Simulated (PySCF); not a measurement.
# CH₅BCl₃N: core binding energies at several levels of theory, part 2 of 3

PySCF 2.14.0. Atoms count from 0.

## (5) Core-electron binding energies: PBE0, X2C

The job: settings as JSON, then the geometry in Å.

```
{"job": {"kind": "xps", "xc": "PBE0"}, "charge": 0, "multiplicity": 1}
N     -1.331867     0.110074    -0.087000
B      0.063042    -0.537808    -0.561675
C      1.182357     0.173322     0.369732
Cl     2.799730    -0.412603    -0.013330
Cl     1.133459     1.971291     0.147835
Cl     0.834781    -0.139286     2.120097
H     -1.470074    -0.071347     0.912128
H     -1.295560     1.126537    -0.212828
H     -2.122916    -0.265245    -0.609154
H      0.008704    -1.733677    -0.338675
H      0.224520    -0.246069    -1.732760
```

Method: delta-SCF UKS PBE0, pcX-2 on the ionised atom, pcseg-1 elsewhere, spin-free X2C.

What it wrote:

```text
ground state, core basis on atom 0 (N), 152 functions
  cycle   1  E = -1504.42704306  |g| = 5.35e-01
  cycle   2  E = -1504.33872667  |g| = 8.51e-01
  cycle   3  E = -1504.50605395  |g| = 1.10e-01
  cycle   4  E = -1504.50935126  |g| = 2.93e-02
  cycle   5  E = -1504.50958266  |g| = 5.98e-03
  cycle   6  E = -1504.50958940  |g| = 2.15e-03
  cycle   7  E = -1504.50959017  |g| = 4.42e-04
  E(ground) = -1504.50997768 Eh
hole in N 1s of atom 0
  cycle   1  E = -1488.84448469  |g| = 1.86e+00
  cycle   2  E = -1488.10653122  |g| = 2.06e+00
  cycle   3  E = -1489.45692607  |g| = 3.56e-01
  cycle   4  E = -1489.50940579  |g| = 1.34e-01
  cycle   5  E = -1489.51845577  |g| = 5.13e-02
  cycle   6  E = -1489.51953968  |g| = 2.02e-02
  cycle   7  E = -1489.51974402  |g| = 3.14e-03
  cycle   8  E = -1489.51975120  |g| = 1.46e-03
  cycle   9  E = -1489.51975197  |g| = 6.06e-04
  cycle  10  E = -1489.51975319  |g| = 2.24e-04
  E(ion) = -1489.52017821 Eh   <S^2> = 0.7604   hole on atom = 1.000   binding energy = 407.893 eV
ground state, core basis on atom 1 (B), 152 functions
  cycle   1  E = -1504.49409704  |g| = 4.79e-02
  cycle   2  E = -1504.49406892  |g| = 2.27e-02
  cycle   3  E = -1504.49411571  |g| = 1.71e-02
  cycle   4  E = -1504.49417638  |g| = 3.38e-03
  cycle   5  E = -1504.49417706  |g| = 4.91e-04
  E(ground) = -1504.49441900 Eh
hole in B 1s of atom 1
  cycle   1  E = -1496.92431464  |g| = 1.19e+00
  cycle   2  E = -1496.63439845  |g| = 1.26e+00
  cycle   3  E = -1497.30877486  |g| = 2.72e-01
  cycle   4  E = -1497.33102205  |g| = 1.83e-01
  cycle   5  E = -1497.34664164  |g| = 2.71e-02
  cycle   6  E = -1497.34696863  |g| = 1.00e-02
  cycle   7  E = -1497.34701544  |g| = 2.48e-03
  cycle   8  E = -1497.34701946  |g| = 1.03e-03
  cycle   9  E = -1497.34702132  |g| = 3.40e-04
  E(ion) = -1497.34727411 Eh   <S^2> = 0.7632   hole on atom = 1.000   binding energy = 194.484 eV
ground state, core basis on atom 2 (C), 152 functions
  cycle   1  E = -1504.50474640  |g| = 6.39e-02
  cycle   2  E = -1504.50430285  |g| = 5.23e-02
  cycle   3  E = -1504.50473169  |g| = 3.23e-02
  cycle   4  E = -1504.50498777  |g| = 1.53e-03
  cycle   5  E = -1504.50498779  |g| = 2.06e-04
  E(ground) = -1504.50521946 Eh
hole in C 1s of atom 2
  cycle   1  E = -1493.12933583  |g| = 1.53e+00
  cycle   2  E = -1491.41562265  |g| = 2.47e+00
  cycle   3  E = -1493.63180801  |g| = 4.28e-01
  cycle   4  E = -1493.70343372  |g| = 1.68e-01
  cycle   5  E = -1493.71701985  |g| = 1.94e-02
  cycle   6  E = -1493.71723423  |g| = 6.65e-03
  cycle   7  E = -1493.71728072  |g| = 3.11e-03
  cycle   8  E = -1493.71729964  |g| = 1.67e-03
  cycle   9  E = -1493.71730611  |g| = 6.82e-04
  cycle  10  E = -1493.71730630  |g| = 1.71e-04
  E(ion) = -1493.71748156 Eh   <S^2> = 0.7806   hole on atom = 1.000   binding energy = 293.549 eV
ground state, core basis on atom 3 (Cl), 163 functions
  cycle   1  E = -1504.68576302  |g| = 3.26e-01
  cycle   2  E = -1504.68577446  |g| = 4.58e-02
  cycle   3  E = -1504.68547061  |g| = 5.16e-02
  cycle   4  E = -1504.68602837  |g| = 1.24e-02
  cycle   5  E = -1504.68606298  |g| = 1.72e-03
  cycle   6  E = -1504.68606352  |g| = 2.59e-04
  E(ground) = -1504.68629816 Eh
hole in Cl 1s of atom 3
  cycle   1  E = -1399.59412166  |g| = 5.51e+00
  cycle   2  E = -1400.06047168  |g| = 2.09e+00
  cycle   3  E = -1400.54023772  |g| = 7.91e-01
  cycle   4  E = -1400.78842328  |g| = 3.30e-01
  cycle   5  E = -1400.83654102  |g| = 1.51e-01
  cycle   6  E = -1400.84704183  |g| = 2.25e-02
  cycle   7  E = -1400.84730450  |g| = 7.05e-03
  cycle   8  E = -1400.84732744  |g| = 1.99e-03
  cycle   9  E = -1400.84732890  |g| = 3.85e-04
  E(ion) = -1400.84755864 Eh   <S^2> = 0.7514   hole on atom = 1.000   binding energy = 2825.596 eV
hole in Cl 2p of atom 3
  cycle   1  E = -1496.64385333  |g| = 1.66e+00
  cycle   2  E = -1496.64088738  |g| = 1.23e+00
  cycle   3  E = -1497.05046579  |g| = 3.26e-01
  cycle   4  E = -1497.09782750  |g| = 1.66e-01
  cycle   5  E = -1497.10999404  |g| = 5.42e-02
  cycle   6  E = -1497.11145141  |g| = 7.30e-03
  cycle   7  E = -1497.11147807  |g| = 2.21e-03
  cycle   8  E = -1497.11147876  |g| = 9.45e-04
  cycle   9  E = -1497.11148043  |g| = 1.93e-04
  E(ion) = -1497.11169188 Eh   <S^2> = 0.7539   hole on atom = 1.001   binding energy = 206.116 eV
  2p3/2 = 205.397 eV   2p1/2 = 207.052 eV
```

It took 48 s on 1 thread of Arm Neoverse V1, shared host; peak memory 0.69 GiB.

Binding energies by hole, beside the orbital energy of the ground state; the difference holds orbital relaxation and, for a density functional, its self-interaction error:

```
       hole     stands for                                        environment  ΔSCF (eV; 2p as the shell's mean)  −ε (eV)   ⟨S²⟩
  N1s on N0             N0                   donor nitrogen of a Lewis adduct                             407.89    394.4  0.760
  B1s on B1             B1                          boron bonded to C, N, 2 H                             194.48    183.9  0.763
  C1s on C2             C2  fully substituted sp3 carbon bonded to B and 3 Cl                             293.55    282.6  0.781
Cl1s on Cl3  Cl3, Cl4, Cl5                               chlorine bonded to C                            2825.60   2777.2  0.751
Cl2p on Cl3  Cl3, Cl4, Cl5                               chlorine bonded to C                             205.95    197.6  0.754
```

Each hole run stands for the others of its class of like atoms.

With the spin-orbit splitting: Cl3 2p3/2 205.40, 2p1/2 207.05 eV. The table gives each 2p level as the mean over the whole 2p shell (two parts 2p3/2, one part 2p1/2), which differs a little from the single hole in the log.

## (6) X-ray photoelectron lines: PBE, X2C

The job, as its differences from that of step 5:

```diff
@@ -1,2 +1,2 @@
-{"job": {"kind": "xps", "xc": "PBE0"}, "charge": 0, "multiplicity": 1}
+{"job": {"kind": "xps", "xc": "PBE"}, "charge": 0, "multiplicity": 1}
 N     -1.331867     0.110074    -0.087000
```

With the program's defaults for keys left out, this is: delta-SCF UKS PBE, pcX-2 on the ionised atom, pcseg-1 elsewhere, spin-free X2C.

What it wrote:

```text
ground state, core basis on atom 0 (N), 152 functions
  cycle   1  E = -1504.32035782  |g| = 5.10e-01
  cycle   2  E = -1504.21626470  |g| = 8.55e-01
  cycle   3  E = -1504.38457976  |g| = 2.10e-01
  cycle   4  E = -1504.39660482  |g| = 4.17e-02
  cycle   5  E = -1504.39700973  |g| = 1.72e-02
  cycle   6  E = -1504.39708010  |g| = 4.21e-03
  cycle   7  E = -1504.39708243  |g| = 7.91e-04
  cycle   8  E = -1504.39708291  |g| = 2.11e-04
  E(ground) = -1504.39752166 Eh
hole in N 1s of atom 0
  cycle   1  E = -1488.74716076  |g| = 1.87e+00
  cycle   2  E = -1479.43743278  |g| = 3.88e+00
  cycle   3  E = -1488.89100032  |g| = 8.32e-01
  cycle   4  E = -1489.21224694  |g| = 5.73e-01
  cycle   5  E = -1489.39925231  |g| = 1.91e-01
  cycle   6  E = -1489.42027779  |g| = 8.07e-02
  cycle   7  E = -1489.42408276  |g| = 2.92e-02
  cycle   8  E = -1489.42444522  |g| = 1.26e-02
  cycle   9  E = -1489.42452926  |g| = 1.85e-03
  cycle  10  E = -1489.42453022  |g| = 5.31e-04
  cycle  11  E = -1489.42453125  |g| = 1.15e-04
  E(ion) = -1489.42503590 Eh   <S^2> = 0.7585   hole on atom = 1.000   binding energy = 407.422 eV
ground state, core basis on atom 1 (B), 152 functions
  cycle   1  E = -1504.38212098  |g| = 5.82e-02
  cycle   2  E = -1504.38200351  |g| = 3.07e-02
  cycle   3  E = -1504.38197608  |g| = 3.21e-02
  cycle   4  E = -1504.38219323  |g| = 7.78e-03
  cycle   5  E = -1504.38220729  |g| = 1.29e-03
  cycle   6  E = -1504.38220646  |g| = 2.24e-04
  E(ground) = -1504.38247326 Eh
hole in B 1s of atom 1
  cycle   1  E = -1496.82274671  |g| = 1.19e+00
  cycle   2  E = -1495.01041235  |g| = 2.07e+00
  cycle   3  E = -1497.12428888  |g| = 4.76e-01
  cycle   4  E = -1497.18279304  |g| = 3.80e-01
  cycle   5  E = -1497.24334102  |g| = 1.08e-01
  cycle   6  E = -1497.24807617  |g| = 5.17e-02
  cycle   7  E = -1497.24930447  |g| = 1.06e-02
  cycle   8  E = -1497.24935512  |g| = 2.35e-03
  cycle   9  E = -1497.24935836  |g| = 6.80e-04
  cycle  10  E = -1497.24935940  |g| = 3.90e-04
  E(ion) = -1497.24963944 Eh   <S^2> = 0.7616   hole on atom = 1.000   binding energy = 194.094 eV
ground state, core basis on atom 2 (C), 152 functions
  cycle   1  E = -1504.39052893  |g| = 7.95e-02
  cycle   2  E = -1504.38894005  |g| = 8.75e-02
  cycle   3  E = -1504.39010825  |g| = 5.61e-02
  cycle   4  E = -1504.39087909  |g| = 4.91e-03
  cycle   5  E = -1504.39088479  |g| = 5.99e-04
  cycle   6  E = -1504.39088691  |g| = 2.69e-04
  E(ground) = -1504.39110301 Eh
hole in C 1s of atom 2
  cycle   1  E = -1493.03771791  |g| = 1.54e+00
  cycle   2  E = -1489.76071211  |g| = 3.06e+00
  cycle   3  E = -1493.51633169  |g| = 4.74e-01
  cycle   4  E = -1493.57675803  |g| = 3.03e-01
  cycle   5  E = -1493.62007182  |g| = 8.95e-02
  cycle   6  E = -1493.62513389  |g| = 1.87e-02
  cycle   7  E = -1493.62536135  |g| = 6.00e-03
  cycle   8  E = -1493.62538291  |g| = 2.17e-03
  cycle   9  E = -1493.62538701  |g| = 7.87e-04
  cycle  10  E = -1493.62538687  |g| = 4.00e-04
  E(ion) = -1493.62554459 Eh   <S^2> = 0.7707   hole on atom = 1.000   binding energy = 292.946 eV
ground state, core basis on atom 3 (Cl), 163 functions
  cycle   1  E = -1504.57482259  |g| = 4.15e-01
  cycle   2  E = -1504.57463344  |g| = 6.73e-02
  cycle   3  E = -1504.57323768  |g| = 9.44e-02
  cycle   4  E = -1504.57504698  |g| = 2.84e-02
  cycle   5  E = -1504.57523427  |g| = 5.58e-03
  cycle   6  E = -1504.57524370  |g| = 1.22e-03
  cycle   7  E = -1504.57524222  |g| = 1.14e-04
  E(ground) = -1504.57551199 Eh
hole in Cl 1s of atom 3
  cycle   1  E = -1399.52965039  |g| = 5.56e+00
  cycle   2  E = -1398.57727065  |g| = 2.73e+00
  cycle   3  E = -1397.00380498  |g| = 2.38e+00
  cycle   4  E = -1400.74597898  |g| = 2.86e-01
  cycle   5  E = -1400.73681150  |g| = 3.52e-01
  cycle   6  E = -1400.79003118  |g| = 7.87e-02
  cycle   7  E = -1400.79270674  |g| = 3.31e-02
  cycle   8  E = -1400.79326182  |g| = 8.81e-03
  cycle   9  E = -1400.79329567  |g| = 2.21e-03
  cycle  10  E = -1400.79329692  |g| = 7.78e-04
  cycle  11  E = -1400.79329763  |g| = 1.37e-04
  E(ion) = -1400.79356078 Eh   <S^2> = 0.7511   hole on atom = 1.000   binding energy = 2824.051 eV
hole in Cl 2p of atom 3
  cycle   1  E = -1496.54619456  |g| = 1.67e+00
  cycle   2  E = -1495.19222204  |g| = 1.89e+00
  cycle   3  E = -1496.54407170  |g| = 8.82e-01
  cycle   4  E = -1496.97192927  |g| = 2.97e-01
  cycle   5  E = -1497.00374798  |g| = 1.70e-01
  cycle   6  E = -1497.01756566  |g| = 3.69e-02
  cycle   7  E = -1497.01828831  |g| = 9.68e-03
  cycle   8  E = -1497.01832061  |g| = 4.18e-03
  cycle   9  E = -1497.01832892  |g| = 4.09e-04
  E(ion) = -1497.01856803 Eh   <S^2> = 0.7523   hole on atom = 1.001   binding energy = 205.635 eV
  2p3/2 = 204.872 eV   2p1/2 = 206.545 eV
```

Run time: 22 s. Hardware: 1 thread of Arm Neoverse V1, shared host; peak memory 0.61 GiB.

Binding energies by hole, beside the orbital energy of the ground state; the difference holds orbital relaxation and, for a density functional, its self-interaction error:

```
       hole     stands for                                        environment  ΔSCF (eV; 2p as the shell's mean)  −ε (eV)   ⟨S²⟩
  N1s on N0             N0                   donor nitrogen of a Lewis adduct                             407.42    383.4  0.759
  B1s on B1             B1                          boron bonded to C, N, 2 H                             194.09    176.3  0.762
  C1s on C2             C2  fully substituted sp3 carbon bonded to B and 3 Cl                             292.95    273.1  0.771
Cl1s on Cl3  Cl3, Cl4, Cl5                               chlorine bonded to C                            2824.05   2748.5  0.751
Cl2p on Cl3  Cl3, Cl4, Cl5                               chlorine bonded to C                             205.43    190.3  0.752
```

Each hole run stands for the others of its class of like atoms.

With the spin-orbit splitting: Cl3 2p3/2 204.87, 2p1/2 206.55 eV. The table gives each 2p level as the mean over the whole 2p shell (two parts 2p3/2, one part 2p1/2), which differs a little from the single hole in the log.

## (7) Core-electron binding energies: HF, X2C

The job, as its differences from that of step 6:

```diff
@@ -1,2 +1,2 @@
-{"job": {"kind": "xps", "xc": "PBE"}, "charge": 0, "multiplicity": 1}
+{"job": {"kind": "xps", "xc": "HF"}, "charge": 0, "multiplicity": 1}
 N     -1.331867     0.110074    -0.087000
```

Level: delta-SCF UKS HF, pcX-2 on the ionised atom, pcseg-1 elsewhere, spin-free X2C.

What it wrote:

```text
ground state, core basis on atom 0 (N), 152 functions
  cycle   1  E = -1501.95073158  |g| = 7.45e-01
  cycle   2  E = -1502.04315132  |g| = 6.09e-01
  cycle   3  E = -1502.12990208  |g| = 6.79e-02
  cycle   4  E = -1502.13286427  |g| = 2.49e-02
  cycle   5  E = -1502.13316072  |g| = 8.46e-03
  cycle   6  E = -1502.13321439  |g| = 2.66e-03
  cycle   7  E = -1502.13321971  |g| = 7.25e-04
  cycle   8  E = -1502.13322016  |g| = 1.92e-04
  E(ground) = -1502.13322016 Eh
hole in N 1s of atom 0
  cycle   1  E = -1486.45558382  |g| = 1.84e+00
  cycle   2  E = -1486.88433945  |g| = 9.58e-01
  cycle   3  E = -1487.12344406  |g| = 1.06e-01
  cycle   4  E = -1487.12731570  |g| = 2.21e-02
  cycle   5  E = -1487.12778577  |g| = 1.41e-02
  cycle   6  E = -1487.12801354  |g| = 7.17e-03
  cycle   7  E = -1487.12809318  |g| = 1.89e-03
  cycle   8  E = -1487.12809842  |g| = 5.37e-04
  cycle   9  E = -1487.12809875  |g| = 1.57e-04
  E(ion) = -1487.12809875 Eh   <S^2> = 0.7758   hole on atom = 1.000   binding energy = 408.310 eV
ground state, core basis on atom 1 (B), 152 functions
  cycle   1  E = -1502.11672016  |g| = 2.65e-02
  cycle   2  E = -1502.11681558  |g| = 7.23e-03
  cycle   3  E = -1502.11682606  |g| = 2.85e-03
  cycle   4  E = -1502.11682802  |g| = 4.93e-04
  E(ground) = -1502.11682802 Eh
hole in B 1s of atom 1
  cycle   1  E = -1494.53774347  |g| = 1.17e+00
  cycle   2  E = -1494.84779301  |g| = 4.89e-01
  cycle   3  E = -1494.94786421  |g| = 1.04e-01
  cycle   4  E = -1494.95302106  |g| = 3.57e-02
  cycle   5  E = -1494.95378098  |g| = 1.40e-02
  cycle   6  E = -1494.95410655  |g| = 8.72e-03
  cycle   7  E = -1494.95432034  |g| = 3.75e-03
  cycle   8  E = -1494.95435929  |g| = 1.24e-03
  cycle   9  E = -1494.95436238  |g| = 5.70e-04
  cycle  10  E = -1494.95436299  |g| = 3.06e-04
  E(ion) = -1494.95436299 Eh   <S^2> = 0.7835   hole on atom = 1.000   binding energy = 194.901 eV
ground state, core basis on atom 2 (C), 152 functions
  cycle   1  E = -1502.13279009  |g| = 3.89e-02
  cycle   2  E = -1502.13302242  |g| = 1.52e-02
  cycle   3  E = -1502.13306890  |g| = 7.06e-03
  cycle   4  E = -1502.13308194  |g| = 5.30e-04
  cycle   5  E = -1502.13308210  |g| = 1.47e-04
  E(ground) = -1502.13308210 Eh
hole in C 1s of atom 2
  cycle   1  E = -1490.73255705  |g| = 1.50e+00
  cycle   2  E = -1490.75702355  |g| = 1.25e+00
  cycle   3  E = -1491.30644990  |g| = 2.02e-01
  cycle   4  E = -1491.32628690  |g| = 4.33e-02
  cycle   5  E = -1491.32821618  |g| = 2.33e-02
  cycle   6  E = -1491.32975799  |g| = 1.77e-02
  cycle   7  E = -1491.33150178  |g| = 1.07e-02
  cycle   8  E = -1491.33231657  |g| = 3.88e-03
  cycle   9  E = -1491.33237481  |g| = 1.77e-03
  cycle  10  E = -1491.33238405  |g| = 9.36e-04
  cycle  11  E = -1491.33238704  |g| = 5.16e-04
  cycle  12  E = -1491.33238812  |g| = 2.54e-04
  E(ion) = -1491.33238812 Eh   <S^2> = 0.9437   hole on atom = 1.000   binding energy = 293.902 eV
ground state, core basis on atom 3 (Cl), 163 functions
  cycle   1  E = -1502.30776568  |g| = 1.17e-01
  cycle   2  E = -1502.30802730  |g| = 1.49e-02
  cycle   3  E = -1502.30805061  |g| = 7.49e-03
  cycle   4  E = -1502.30806337  |g| = 1.89e-03
  cycle   5  E = -1502.30806457  |g| = 5.53e-04
  cycle   6  E = -1502.30806479  |g| = 1.46e-04
  E(ground) = -1502.30806479 Eh
hole in Cl 1s of atom 3
  cycle   1  E = -1397.09357156  |g| = 5.42e+00
  cycle   2  E = -1398.18607918  |g| = 1.16e+00
  cycle   3  E = -1398.31428735  |g| = 1.21e-01
  cycle   4  E = -1398.31802931  |g| = 2.22e-02
  cycle   5  E = -1398.31827895  |g| = 6.37e-03
  cycle   6  E = -1398.31831993  |g| = 3.05e-03
  cycle   7  E = -1398.31833014  |g| = 1.24e-03
  cycle   8  E = -1398.31833255  |g| = 5.76e-04
  cycle   9  E = -1398.31833317  |g| = 3.12e-04
  E(ion) = -1398.31833317 Eh   <S^2> = 0.7531   hole on atom = 1.000   binding energy = 2829.705 eV
hole in Cl 2p of atom 3
  cycle   1  E = -1494.27546198  |g| = 1.63e+00
  cycle   2  E = -1494.67537339  |g| = 5.71e-01
  cycle   3  E = -1494.73170568  |g| = 3.92e-02
  cycle   4  E = -1494.73275798  |g| = 1.90e-02
  cycle   5  E = -1494.73304109  |g| = 9.26e-03
  cycle   6  E = -1494.73316599  |g| = 4.99e-03
  cycle   7  E = -1494.73320846  |g| = 2.23e-03
  cycle   8  E = -1494.73322108  |g| = 1.03e-03
  cycle   9  E = -1494.73322389  |g| = 4.40e-04
  E(ion) = -1494.73322389 Eh   <S^2> = 0.7658   hole on atom = 1.001   binding energy = 206.122 eV
  2p3/2 = 205.556 eV   2p1/2 = 207.162 eV
```

It took 33 s on 1 thread of Arm Neoverse V1, shared host; peak memory 0.63 GiB.

The holes in one table. −ε is the ground-state orbital energy:

```
       hole     stands for                                        environment  ΔSCF (eV; 2p as the shell's mean)  −ε (eV)   ⟨S²⟩
  N1s on N0             N0                   donor nitrogen of a Lewis adduct                             408.31    426.6  0.776
  B1s on B1             B1                          boron bonded to C, N, 2 H                             194.90    206.2  0.784
  C1s on C2             C2  fully substituted sp3 carbon bonded to B and 3 Cl                  293.90 (doubtful)    310.2  0.944
Cl1s on Cl3  Cl3, Cl4, Cl5                               chlorine bonded to C                            2829.70   2863.0  0.753
Cl2p on Cl3  Cl3, Cl4, Cl5                               chlorine bonded to C                             206.09    218.5  0.766
```

Each hole run stands for the others of its class of like atoms.

Doubtful: the ion did not converge, its hole moved, or its ⟨S²⟩ is well above 0.75.

With the spin-orbit splitting: Cl3 2p3/2 205.56, 2p1/2 207.16 eV. The table gives each 2p level as the mean over the whole 2p shell (two parts 2p3/2, one part 2p1/2), which differs a little from the single hole in the log.

(Part 2 of 3 ends here.)
